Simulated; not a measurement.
# Zr10Si12Ru: the cost of one run

Method: DFT PBE, scalar-relativistic, plane waves, PAW.

1 further run of the same task is left out (set aside as unsound or not needed).

## (1) The system as given

It takes space group Cmcm (No. 63, orthorhombic). The conventional cell has a = 3.772 Å, b = 9.961 Å, c = 3.770 Å, α = 90.00°, β = 90.00°, γ = 90.00°. Around Zr (site symmetry m2m) lie 7 Si at 2.75 to 2.92 Å. Si (site symmetry m2m) has 2 Si at 2.45 Å and 7 Zr at 2.75 to 2.92 Å in its first shell of neighbours.

As a file:

```
Zr Si
1.0
     1.88577   -4.98073    0.00000
     1.88577    4.98073    0.00000
     0.00000    0.00000    3.77009
Zr Si
2 2
Direct
  0.35487 0.64513 0.75000
  0.64513 0.35487 0.25000
  0.07859 0.92141 0.75000
  0.92141 0.07859 0.25000
```

This cell was relaxed beforehand with the same method: volume 17.71 Å³/atom, gap on the mesh none (metal).

## (2) Relaxing the first end

The supercell's rows are 1 2 0; -2 -1 0; 0 0 2 in vectors of the relaxed cell. Atom 1 is the Ru that will move.

input.yaml reads:

```yaml
crystal:
  lattice:
    - [5.6573052767, 4.9807332473, 0.0]
    - [-5.6573052767, 4.9807332473, 0.0]
    - [0.0, 0.0, 7.5401891881]
  atoms:
    - { symbol: Ru, position: [0.6451334616, 0.6451334616, 0.375] }
    - { symbol: Zr, position: [0.6451334616, 0.6451334616, 0.875] }
    - { symbol: Zr, position: [0.3118001282, 0.9784667949, 0.375] }
    - { symbol: Zr, position: [0.3118001282, 0.9784667949, 0.875] }
    - { symbol: Zr, position: [0.9784667949, 0.3118001282, 0.375] }
    - { symbol: Zr, position: [0.9784667949, 0.3118001282, 0.875] }
    - { symbol: Zr, position: [0.3548665384, 0.3548665384, 0.125] }
    - { symbol: Zr, position: [0.3548665384, 0.3548665384, 0.625] }
    - { symbol: Zr, position: [0.0215332051, 0.6881998718, 0.125] }
    - { symbol: Zr, position: [0.0215332051, 0.6881998718, 0.625] }
    - { symbol: Zr, position: [0.6881998718, 0.0215332051, 0.625] }
    - { symbol: Si, position: [0.9214062148, 0.9214062148, 0.375] }
    - { symbol: Si, position: [0.9214062148, 0.9214062148, 0.875] }
    - { symbol: Si, position: [0.5880728814, 0.2547395481, 0.375] }
    - { symbol: Si, position: [0.5880728814, 0.2547395481, 0.875] }
    - { symbol: Si, position: [0.2547395481, 0.5880728814, 0.375] }
    - { symbol: Si, position: [0.2547395481, 0.5880728814, 0.875] }
    - { symbol: Si, position: [0.0785937852, 0.0785937852, 0.125] }
    - { symbol: Si, position: [0.0785937852, 0.0785937852, 0.625] }
    - { symbol: Si, position: [0.7452604519, 0.4119271186, 0.125] }
    - { symbol: Si, position: [0.7452604519, 0.4119271186, 0.625] }
    - { symbol: Si, position: [0.4119271186, 0.7452604519, 0.125] }
    - { symbol: Si, position: [0.4119271186, 0.7452604519, 0.625] }
basis:
  ecutwfc: 420
  xc_grid: 2
kpoints:
  mp_grid: { grid: [3, 3, 3], shift: [0.0, 0.0, 0.0] }
hamiltonian:
  xc: pbe
scf:
  occupations: { method: gaussian, width: 0.1 }
output:
  forces: true
  stress: false
  eigenvalues: true
  write_density: true
  write_potential: true
  elf: true
  volumetric_format: npy
relax:
  adjacent_minimum: "off"
  f_tol: 0.02
  max_steps: 60
```

Command:

```sh
dft run input.yaml --threads 4 --pin off --max-ram 10240MiB --backend cpu --events-out ev --progress --plain --runs-dir out
```

Q: Estimate wall time and peak memory on 4 threads of Oxide Virtual Turin-like (Zen 5), shared host.

About 2 min, with a peak of 1.6 GiB.
